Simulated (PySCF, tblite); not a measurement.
# CH4GeO: diradical character

Wanted: diradical character for CH4GeO (`C[O][GeH]`).

Computed with tblite 0.8.0 and PySCF 2.14.0 and routines of our own; the level stands in each step. Atoms count from 0.

## Step 1: The system as given

7 atoms, charge 0, high-spin multiplicity 3; geometry from: distance geometry.

## Step 2: Optimising the geometry with GFN2-xTB, multiplicity 3

What the job is given:

```
{"job": {"kind": "relax", "method": "GFN2-xTB"}, "charge": 0, "multiplicity": 3}
Ge     1.590100     0.674000    -0.594500
O      0.059900     1.085900     0.258900
C     -0.737000    -0.066400     0.294200
H      2.046200    -0.668200     0.064200
H     -0.743900    -0.564000    -0.705600
H     -1.769800     0.310600     0.494600
H     -0.445400    -0.771900     1.087800
```

Launch:

```
$ OMP_NUM_THREADS=1 python exch_run.py task.json out
```

This one command runs all jobs of the session in turn.

Standard output:

```text
step      E/eV     max force
  0    -273.53032    2.452
  1    -273.62363    0.883
  2    -273.65407    0.594
  3    -273.67839    0.572
  4    -273.69250    0.256
  5    -273.69653    0.183
  6    -273.69949    0.194
  7    -273.70247    0.197
  8    -273.70761    0.259
  9    -273.71497    0.342
 10    -273.72354    0.325
 11    -273.73074    0.231
 12    -273.73590    0.241
 13    -273.74128    0.216
 14    -273.74816    0.282
 15    -273.75423    0.249
 16    -273.75945    0.231
 17    -273.76559    0.322
 18    -273.77458    0.356
 19    -273.78816    0.490
 20    -273.80359    0.489
 21    -273.81856    0.338
 22    -273.82860    0.268
 23    -273.83617    0.271
 24    -273.84359    0.347
 25    -273.85020    0.322
 26    -273.85588    0.222
 27    -273.86071    0.216
 28    -273.86374    0.276
 29    -273.86677    0.267
 30    -273.86974    0.223
 31    -273.87714    0.183
 32    -273.88150    0.176
 33    -273.88623    0.154
 34    -273.88895    0.131
 35    -273.89192    0.098
 36    -273.89398    0.085
 37    -273.89462    0.090
 38    -273.89490    0.047
 39    -273.89505    0.031
 40    -273.89515    0.026
 41    -273.89521    0.017
```

Along the way: (not every step is listed)

```tsv
step	energy from step 0 (eV)	largest force (eV/Å)
0	0.0000	2.4520
1	-0.0933	0.8830
2	-0.1237	0.5942
3	-0.1481	0.5717
4	-0.1622	0.2561
5	-0.1662	0.1827
6	-0.1692	0.1937
7	-0.1721	0.1973
8	-0.1773	0.2590
10	-0.1932	0.3249
12	-0.2056	0.2410
14	-0.2178	0.2818
16	-0.2291	0.2307
18	-0.2443	0.3560
20	-0.2733	0.4888
22	-0.2983	0.2677
24	-0.3133	0.3472
26	-0.3256	0.2218
28	-0.3334	0.2761
30	-0.3394	0.2233
32	-0.3512	0.1760
34	-0.3586	0.1306
36	-0.3637	0.0847
37	-0.3643	0.0896
38	-0.3646	0.0473
39	-0.3647	0.0306
40	-0.3648	0.0261
41	-0.3649	0.0169
```

Distances of close pairs at the start and the end, largest changes first:

```tsv
bond	before (Å)	after (Å)	change (Å)
Ge0–H3	1.563	1.622	+0.059
Ge0–O1	1.800	1.835	+0.035
C2–H5	1.118	1.095	-0.023
C2–H4	1.117	1.094	-0.022
O1–C2	1.401	1.389	-0.013
C2–H6	1.101	1.096	-0.005
```

The end geometry stands in the next job.

## Step 3: Geometry optimisation at PBE0-D3(BJ)/def2-SVP, multiplicity 3

What the job is given:

```
{"job": {"kind": "geom", "xc": "PBE0", "basis": "def2-SVP", "d3": "d3bj", "grid": 1, "mult": 3}, "charge": 0, "multiplicity": 3}
Ge     1.708463     0.624354    -0.826130
O      0.293714     0.559332     0.340582
C     -0.930739    -0.094466     0.305591
H      2.732307    -0.242243     0.085292
H     -1.121004    -0.584395    -0.654453
H     -1.737460     0.615932     0.512859
H     -0.938515    -0.868705     1.081702
```

Standard output:

```text
step   0  E = -2191.90503198  max force = 0.021622
step   1  E = -2191.90907784  max force = 0.008658
step   2  E = -2191.91043046  max force = 0.005552
step   3  E = -2191.91064243  max force = 0.001890
step   4  E = -2191.91073434  max force = 0.000928
step   5  E = -2191.91075316  max force = 0.000466
step   6  E = -2191.91076681  max force = 0.000798
step   7  E = -2191.91081102  max force = 0.001526
step   8  E = -2191.91099226  max force = 0.004076
step   9  E = -2191.91106594  max force = 0.002684
step  10  E = -2191.91118892  max force = 0.000670
step  11  E = -2191.91120934  max force = 0.000491
step  12  E = -2191.91121222  max force = 0.000154
optimisation converged
```

Wall time 36 s (1 thread of Arm Neoverse V2, shared host).

Step by step:

```tsv
step	energy from step 0 (eV)	largest force component (eV/Å)
0	0.0000	1.1118
1	-0.1101	0.4452
2	-0.1469	0.2855
3	-0.1527	0.0972
4	-0.1552	0.0477
5	-0.1557	0.0240
6	-0.1561	0.0410
7	-0.1573	0.0785
8	-0.1622	0.2096
9	-0.1642	0.1380
10	-0.1675	0.0345
11	-0.1681	0.0252
12	-0.1682	0.0079
```

Distances of close pairs at the start and the end, largest changes first:

```tsv
bond	before (Å)	after (Å)	change (Å)
Ge0–H3	1.622	1.567	-0.055
Ge0–O1	1.835	1.791	-0.044
O1–C2	1.389	1.401	+0.013
C2–H4	1.094	1.105	+0.011
C2–H5	1.095	1.104	+0.010
C2–H6	1.096	1.103	+0.006
```

The next job starts from the end point, and lists it.

```tsv
at the end point	value
point group (found at 0.08 Å tolerance)	C1
dipole moment (D)	n/a
⟨S²⟩	2.004
```

## Step 4: Relaxing the molecule at PBE0-D3(BJ)/def2-SVP, multiplicity 1 (broken symmetry allowed)

What the job is given:

```
{"job": {"kind": "geom", "xc": "PBE0", "basis": "def2-SVP", "d3": "d3bj", "grid": 1, "mult": 1, "from_first": true, "bs": true}, "charge": 0, "multiplicity": 1}
Ge     1.601462     0.892298    -0.416001
O      0.302395     0.395221     0.712793
C     -0.914698    -0.170303     0.309083
H      2.801418    -0.114928    -0.413091
H     -0.807083    -0.857537    -0.549511
H     -1.654723     0.604556     0.041127
H     -1.322006    -0.739498     1.161043
```

Standard output:

```text
step   0  E = -2191.95057169  max force = 0.035300
step   1  E = -2191.95972602  max force = 0.010635
step   2  E = -2191.96529967  max force = 0.011228
step   3  E = -2191.97285498  max force = 0.006262
step   4  E = -2191.97346600  max force = 0.007312
step   5  E = -2191.97559054  max force = 0.003776
step   6  E = -2191.97580514  max force = 0.002704
step   7  E = -2191.97628488  max force = 0.003336
step   8  E = -2191.97646634  max force = 0.003530
step   9  E = -2191.97700462  max force = 0.002001
step  10  E = -2191.97708187  max force = 0.001053
step  11  E = -2191.97709347  max force = 0.000486
step  12  E = -2191.97709418  max force = 0.000160
optimisation converged
```

Run time: 37 s. Hardware: 1 thread of Arm Neoverse V2, shared host.

Step by step:

```tsv
step	energy from step 0 (eV)	largest force component (eV/Å)
0	0.0000	1.8152
1	-0.2491	0.5469
2	-0.4008	0.5774
3	-0.6064	0.3220
4	-0.6230	0.3760
5	-0.6808	0.1942
6	-0.6866	0.1390
7	-0.6997	0.1715
8	-0.7046	0.1815
9	-0.7193	0.1029
10	-0.7214	0.0541
11	-0.7217	0.0250
12	-0.7217	0.0082
```

Close pairs (by a distance rule), those that changed most:

```tsv
bond	before (Å)	after (Å)	change (Å)
Ge0–H3	1.567	1.600	+0.033
Ge0–O1	1.791	1.788	-0.004
C2–H4	1.105	1.107	+0.002
O1–C2	1.401	1.400	-0.001
C2–H5	1.104	1.103	-0.001
C2–H6	1.103	1.103	+0.001
```

Final coordinates:

```tsv
atom	x (Å)	y (Å)	z (Å)
Ge0	1.65187	-0.05633	-0.79224
O1	0.40841	0.26018	0.45256
C2	-0.92688	-0.13216	0.29930
H3	2.79482	0.64888	0.07718
H4	-1.11646	-0.66019	-0.65557
H5	-1.58606	0.75181	0.33862
H6	-1.21894	-0.80239	1.12559
```

```tsv
at the end point	value
point group (found at 0.08 Å tolerance)	Cs
dipole moment (D)	n/a
⟨S²⟩	0.000
```

## Step 5: Diradical character: CASSCF and SC-NEVPT2/def2-SVP (2,2), geometry of multiplicity 3

What the job is given:

```
{"job": {"kind": "cas", "basis": "def2-SVP", "active": "magnetic"}, "charge": 0, "high_spin_multiplicity": 3}
Ge     1.601462     0.892298    -0.416001
O      0.302395     0.395221     0.712793
C     -0.914698    -0.170303     0.309083
H      2.801418    -0.114928    -0.413091
H     -0.807083    -0.857537    -0.549511
H     -1.654723     0.604556     0.041127
H     -1.322006    -0.739498     1.161043
```

Method: CASSCF and SC-NEVPT2/def2-SVP spin states, gas phase.

Standard output:

```text
start orbitals: natural orbitals of the high-spin HF determinant (converged)
active space: 2 electrons in 2 orbitals, 24 closed; orbitals optimised for multiplicities 3 1
macro   0  E = -2190.0164099551  dE =  0.000e+00  |g| = 1.125e-01
macro   1  E = -2190.0185593000  dE = -2.149e-03  |g| = 3.657e-02
macro   2  E = -2190.0188885553  dE = -3.293e-04  |g| = 2.223e-02
macro   3  E = -2190.0189430259  dE = -5.447e-05  |g| = 8.830e-03
macro   4  E = -2190.0189563381  dE = -1.331e-05  |g| = 3.691e-03
macro   5  E = -2190.0189580178  dE = -1.680e-06  |g| = 2.045e-03
macro   6  E = -2190.0189581919  dE = -1.742e-07  |g| = 5.601e-04
macro   7  E = -2190.0189582157  dE = -2.373e-08  |g| = 1.243e-04
CASSCF converged, mean energy = -2190.0189582157
2S+1 = 3  root 0  E(CAS) = -2189.99910823  E(NEVPT2) = -2190.52577625  occupations 1.000 1.000
2S+1 = 1  root 0  E(CAS) = -2190.03880820  E(NEVPT2) = -2190.56943473  occupations 1.911 0.089
2S+1 = 1  root 1  E(CAS) = -2189.89262792  E(NEVPT2) = -2190.47135221  occupations 1.010 0.990
2S+1 = 1  root 2  E(CAS) = -2189.78060952  E(NEVPT2) = -2190.35368489  occupations 1.911 0.089
D(spin-spin) = -0.1844 cm-1, E/D = 0.193
D(spin-orbit) = -4.6149 cm-1, D(total) = -4.4725 cm-1, E/D = 0.017
```

Run time: 1.9 s. Hardware: 1 thread of Arm Neoverse V2, shared host.

From this job:

```tsv
quantity	value
low less high spin (NEVPT2)	-27.4 kcal/mol
diradical index y0	0.09
zero-field D	-4.473 cm⁻¹
```

Mulliken spin populations of the high-spin state:

```tsv
atom	value (e)
Ge0	1.82
O1	0.07
C2	0.00
H3	0.11
H4	0.00
H5	0.00
H6	0.00
```

## Step 6: Diradical character: CASSCF and SC-NEVPT2/def2-SVP (2,2), geometry of multiplicity 3

Settings changed since step 5:

```diff
@@ -1,2 +1,2 @@
-{"job": {"kind": "cas", "basis": "def2-SVP", "active": "magnetic"}, "charge": 0, "high_spin_multiplicity": 3}
+{"job": {"kind": "cas", "basis": "def2-SVP", "active": "natural", "max": 4, "thr": 0.006, "orbitals": "low"}, "charge": 0, "high_spin_multiplicity": 3}
 Ge     1.601462     0.892298    -0.416001
```

With the program's defaults for keys left out, this is: CASSCF and SC-NEVPT2/def2-SVP spin states, gas phase.

Standard output:

```text
start orbitals: natural orbitals of the high-spin HF determinant (converged)
active space: 2 electrons in 2 orbitals, 24 closed; orbitals optimised for multiplicities 1
macro   0  E = -2190.0315791477  dE =  0.000e+00  |g| = 2.230e-01
macro   1  E = -2190.0446020732  dE = -1.302e-02  |g| = 7.371e-02
macro   2  E = -2190.0469857951  dE = -2.384e-03  |g| = 6.877e-02
macro   3  E = -2190.0475744751  dE = -5.887e-04  |g| = 2.013e-02
macro   4  E = -2190.0476168516  dE = -4.238e-05  |g| = 7.360e-03
macro   5  E = -2190.0476242560  dE = -7.404e-06  |g| = 2.622e-03
macro   6  E = -2190.0476252909  dE = -1.035e-06  |g| = 1.166e-03
macro   7  E = -2190.0476254609  dE = -1.700e-07  |g| = 5.649e-04
macro   8  E = -2190.0476255128  dE = -5.185e-08  |g| = 2.325e-04
CASSCF converged, mean energy = -2190.0476255128
2S+1 = 3  root 0  E(CAS) = -2189.91802806  E(NEVPT2) = -2190.47728136  occupations 1.000 1.000
2S+1 = 1  root 0  E(CAS) = -2190.04762551  E(NEVPT2) = -2190.56899541  occupations 1.922 0.078
2S+1 = 1  root 1  E(CAS) = -2189.72516443  E(NEVPT2) = -2190.40712185  occupations 1.015 0.985
2S+1 = 1  root 2  E(CAS) = -2189.54981342  E(NEVPT2) = -2190.26208099  occupations 1.922 0.078
D(spin-spin) = -0.3739 cm-1, E/D = 0.024
D(spin-orbit) = -0.1891 cm-1, D(total) = -0.2794 cm-1, E/D = 0.307
```

Wall time 1.1 s (1 thread of Arm Neoverse V2, shared host).

J and the spin gap of this run are not to be taken as properties: the orbitals were optimised for multiplicity 1 alone, so the other state lies too high.

## Step 7: Diradical character: HF/def2-SVP, geometry of multiplicity 3

What the job is given:

```
{"job": {"kind": "bs", "xc": "HF", "basis": "def2-SVP", "rks": true, "grid": 1}, "charge": 0, "high_spin_multiplicity": 3}
Ge     1.601462     0.892298    -0.416001
O      0.302395     0.395221     0.712793
C     -0.914698    -0.170303     0.309083
H      2.801418    -0.114928    -0.413091
H     -0.807083    -0.857537    -0.549511
H     -1.654723     0.604556     0.041127
H     -1.322006    -0.739498     1.161043
```

With the program's defaults for keys left out, this is: HF/def2-SVP high-spin, broken-symmetry and restricted single points, gas phase.

Standard output:

```text
high-spin state, multiplicity 3
final grid: 56944 points
cycle   1  E = -2189.9195292147  dE = -5.330e-01  |g| = 3.809e-01  |ddm| = 1.911e+00
cycle   2  E = -2189.9754549977  dE = -5.593e-02  |g| = 2.523e-01  |ddm| = 5.077e-01
cycle   3  E = -2190.0008102273  dE = -2.536e-02  |g| = 5.025e-02  |ddm| = 2.067e-01
cycle   4  E = -2190.0036059160  dE = -2.796e-03  |g| = 1.637e-02  |ddm| = 1.040e-01
cycle   5  E = -2190.0041212224  dE = -5.153e-04  |g| = 8.450e-03  |ddm| = 4.270e-02
cycle   6  E = -2190.0043256897  dE = -2.045e-04  |g| = 4.571e-03  |ddm| = 2.867e-02
cycle   7  E = -2190.0044033090  dE = -7.762e-05  |g| = 2.348e-03  |ddm| = 2.012e-02
cycle   8  E = -2190.0044242533  dE = -2.094e-05  |g| = 9.382e-04  |ddm| = 1.263e-02
cycle   9  E = -2190.0044263460  dE = -2.093e-06  |g| = 3.596e-04  |ddm| = 3.863e-03
cycle  10  E = -2190.0044266571  dE = -3.110e-07  |g| = 1.504e-04  |ddm| = 1.453e-03
cycle  11  E = -2190.0044267180  dE = -6.090e-08  |g| = 5.217e-05  |ddm| = 7.280e-04
cycle  12  E = -2190.0044267249  dE = -6.893e-09  |g| = 2.577e-05  |ddm| = 1.875e-04
converged SCF energy = -2190.0044267249

broken-symmetry state, M_S = 0, start: spins of the second site flipped
final grid: 27664 points
cycle   1  E = -2190.0117348020  dE = -3.114e-02  |g| = 5.446e-02  |ddm| = 3.006e-01
cycle   2  E = -2190.0219906734  dE = -1.026e-02  |g| = 3.338e-02  |ddm| = 1.615e-01
cycle   3  E = -2190.0287079004  dE = -6.717e-03  |g| = 1.791e-02  |ddm| = 1.913e-01
cycle   4  E = -2190.0302180804  dE = -1.510e-03  |g| = 1.191e-02  |ddm| = 8.219e-02
cycle   5  E = -2190.0311659342  dE = -9.479e-04  |g| = 4.230e-03  |ddm| = 1.037e-01
cycle   6  E = -2190.0312991967  dE = -1.333e-04  |g| = 1.966e-03  |ddm| = 4.148e-02
cycle   7  E = -2190.0313238261  dE = -2.463e-05  |g| = 7.245e-04  |ddm| = 2.090e-02
cycle   8  E = -2190.0313258685  dE = -2.042e-06  |g| = 3.128e-04  |ddm| = 5.675e-03
cycle   9  E = -2190.0313260687  dE = -2.002e-07  |g| = 1.407e-04  |ddm| = 1.018e-03
cycle  10  E = -2190.0313261141  dE = -4.541e-08  |g| = 6.110e-05  |ddm| = 4.890e-04
cycle  11  E = -2190.0313261236  dE = -9.557e-09  |g| = 3.103e-05  |ddm| = 2.451e-04
converged SCF energy = -2190.0313261236

<S^2> high spin = 2.0089, broken symmetry = 0.3446
E(HS) - E(BS) = 5903.74 cm-1
J_noodleman = -5903.74 cm-1
J_unprojected = -2951.87 cm-1
J_yamaguchi = -3547.21 cm-1

restricted closed-shell singlet
final grid: 27664 points
cycle   1  E = -2190.0281781732  dE = -5.953e-03  |g| = 3.735e-02  |ddm| = 2.623e-01
cycle   2  E = -2190.0286233326  dE = -4.452e-04  |g| = 1.962e-02  |ddm| = 5.656e-02
cycle   3  E = -2190.0287246447  dE = -1.013e-04  |g| = 6.824e-03  |ddm| = 1.882e-02
cycle   4  E = -2190.0287557499  dE = -3.111e-05  |g| = 1.953e-03  |ddm| = 1.477e-02
cycle   5  E = -2190.0287580918  dE = -2.342e-06  |g| = 7.971e-04  |ddm| = 3.416e-03
cycle   6  E = -2190.0287586853  dE = -5.936e-07  |g| = 2.176e-04  |ddm| = 2.310e-03
cycle   7  E = -2190.0287587645  dE = -7.912e-08  |g| = 8.960e-05  |ddm| = 7.769e-04
cycle   8  E = -2190.0287587835  dE = -1.902e-08  |g| = 3.890e-05  |ddm| = 4.356e-04
cycle   9  E = -2190.0287587874  dE = -3.947e-09  |g| = 1.711e-05  |ddm| = 2.136e-04
converged SCF energy = -2190.0287587874
```

Run time: 1 s. Hardware: 1 thread of Arm Neoverse V2, shared host.

J and the spin gap of this run are not to be taken as properties: the broken-symmetry state has ⟨S²⟩ 0.34 where antiparallel sites give about 1.0, so the electrons meant to stay apart are largely paired.

In short:

```tsv
quantity	value
closed shell less high spin	-15.3 kcal/mol
```

## Step 8: Diradical character: M06-2X/def2-SVP, geometry of multiplicity 3

Settings changed since step 7:

```diff
@@ -1,2 +1,2 @@
-{"job": {"kind": "bs", "xc": "HF", "basis": "def2-SVP", "rks": true, "grid": 1}, "charge": 0, "high_spin_multiplicity": 3}
+{"job": {"kind": "bs", "xc": "M06-2X", "basis": "def2-SVP", "rks": true, "grid": 2}, "charge": 0, "high_spin_multiplicity": 3}
 Ge     1.601462     0.892298    -0.416001
```

Method: M06-2X/def2-SVP high-spin, broken-symmetry and restricted single points, gas phase.

Standard output:

```text
high-spin state, multiplicity 3
final grid: 56944 points
cycle   1  E = -2192.2523993761  dE = -1.177e-02  |g| = 6.175e-02  |ddm| = 2.689e-01
cycle   2  E = -2192.2527889907  dE = -3.896e-04  |g| = 6.390e-02  |ddm| = 1.153e-01
cycle   3  E = -2192.2543116016  dE = -1.523e-03  |g| = 1.388e-02  |ddm| = 5.088e-02
cycle   4  E = -2192.2543883465  dE = -7.674e-05  |g| = 3.722e-03  |ddm| = 1.216e-02
cycle   5  E = -2192.2543995296  dE = -1.118e-05  |g| = 1.625e-03  |ddm| = 6.508e-03
cycle   6  E = -2192.2544027882  dE = -3.259e-06  |g| = 5.406e-04  |ddm| = 3.681e-03
cycle   7  E = -2192.2544036972  dE = -9.090e-07  |g| = 1.746e-04  |ddm| = 2.487e-03
cycle   8  E = -2192.2544038083  dE = -1.111e-07  |g| = 4.921e-05  |ddm| = 9.531e-04
cycle   9  E = -2192.2544038137  dE = -5.386e-09  |g| = 1.348e-05  |ddm| = 1.974e-04
converged SCF energy = -2192.2544038137

broken-symmetry state, M_S = 0, start: spins of the second site flipped
final grid: 56944 points
cycle   1  E = -2192.2741882148  dE = -3.504e-02  |g| = 5.104e-02  |ddm| = 4.410e-01
cycle   2  E = -2192.2830541046  dE = -8.866e-03  |g| = 3.494e-02  |ddm| = 2.084e-01
cycle   3  E = -2192.2856966608  dE = -2.643e-03  |g| = 2.769e-02  |ddm| = 9.452e-02
cycle   4  E = -2192.2886410809  dE = -2.944e-03  |g| = 1.159e-02  |ddm| = 1.453e-01
cycle   5  E = -2192.2899898082  dE = -1.349e-03  |g| = 7.251e-03  |ddm| = 1.177e-01
cycle   6  E = -2192.2906524383  dE = -6.626e-04  |g| = 4.474e-03  |ddm| = 1.010e-01
cycle   7  E = -2192.2909109643  dE = -2.585e-04  |g| = 2.840e-03  |ddm| = 6.791e-02
cycle   8  E = -2192.2910447215  dE = -1.338e-04  |g| = 1.731e-03  |ddm| = 5.703e-02
cycle   9  E = -2192.2911298502  dE = -8.513e-05  |g| = 1.073e-03  |ddm| = 6.378e-02
cycle  10  E = -2192.2911546080  dE = -2.476e-05  |g| = 6.729e-04  |ddm| = 3.123e-02
cycle  11  E = -2192.2911764521  dE = -2.184e-05  |g| = 5.479e-04  |ddm| = 4.438e-02
cycle  12  E = -2192.2911838822  dE = -7.430e-06  |g| = 4.272e-04  |ddm| = 2.491e-02
cycle  13  E = -2192.2911884961  dE = -4.614e-06  |g| = 3.274e-04  |ddm| = 2.352e-02
cycle  14  E = -2192.2911919944  dE = -3.498e-06  |g| = 2.609e-04  |ddm| = 3.952e-02
cycle  15  E = -2192.2911921393  dE = -1.449e-07  |g| = 1.554e-04  |ddm| = 5.641e-03
cycle  16  E = -2192.2911919285  dE =  2.108e-07  |g| = 6.280e-05  |ddm| = 9.094e-03
cycle  17  E = -2192.2911921489  dE = -2.204e-07  |g| = 5.697e-05  |ddm| = 8.280e-03
cycle  18  E = -2192.2911921768  dE = -2.795e-08  |g| = 3.253e-05  |ddm| = 2.285e-03
cycle  19  E = -2192.2911921862  dE = -9.366e-09  |g| = 6.180e-06  |ddm| = 1.387e-03
converged SCF energy = -2192.2911921862

<S^2> high spin = 2.0054, broken symmetry = 0.0000
E(HS) - E(BS) = 8074.11 cm-1
J_noodleman = -8074.11 cm-1
J_unprojected = -4037.06 cm-1
J_yamaguchi = -4026.26 cm-1

restricted closed-shell singlet
final grid: 56944 points
cycle   1  E = -2192.2890857688  dE = -4.816e-03  |g| = 1.045e-01  |ddm| = 3.258e-01
cycle   2  E = -2192.2876801179  dE =  1.406e-03  |g| = 1.364e-01  |ddm| = 1.773e-01
cycle   3  E = -2192.2911799694  dE = -3.500e-03  |g| = 5.694e-03  |ddm| = 1.009e-01
cycle   4  E = -2192.2911902021  dE = -1.023e-05  |g| = 1.607e-03  |ddm| = 7.148e-03
cycle   5  E = -2192.2911918517  dE = -1.650e-06  |g| = 6.613e-04  |ddm| = 3.675e-03
cycle   6  E = -2192.2911921434  dE = -2.917e-07  |g| = 1.727e-04  |ddm| = 1.541e-03
cycle   7  E = -2192.2911921827  dE = -3.926e-08  |g| = 5.428e-05  |ddm| = 6.287e-04
cycle   8  E = -2192.2911921885  dE = -5.889e-09  |g| = 2.240e-05  |ddm| = 2.727e-04
converged SCF energy = -2192.2911921885
```

It took 14 s on 1 thread of Arm Neoverse V2, shared host; peak memory 0.38 GiB.

The broken-symmetry state collapsed to a closed shell, so its J has no meaning.

In short:

```tsv
quantity	value
closed shell less high spin	-23.1 kcal/mol
```

[end of part 1 of 3]
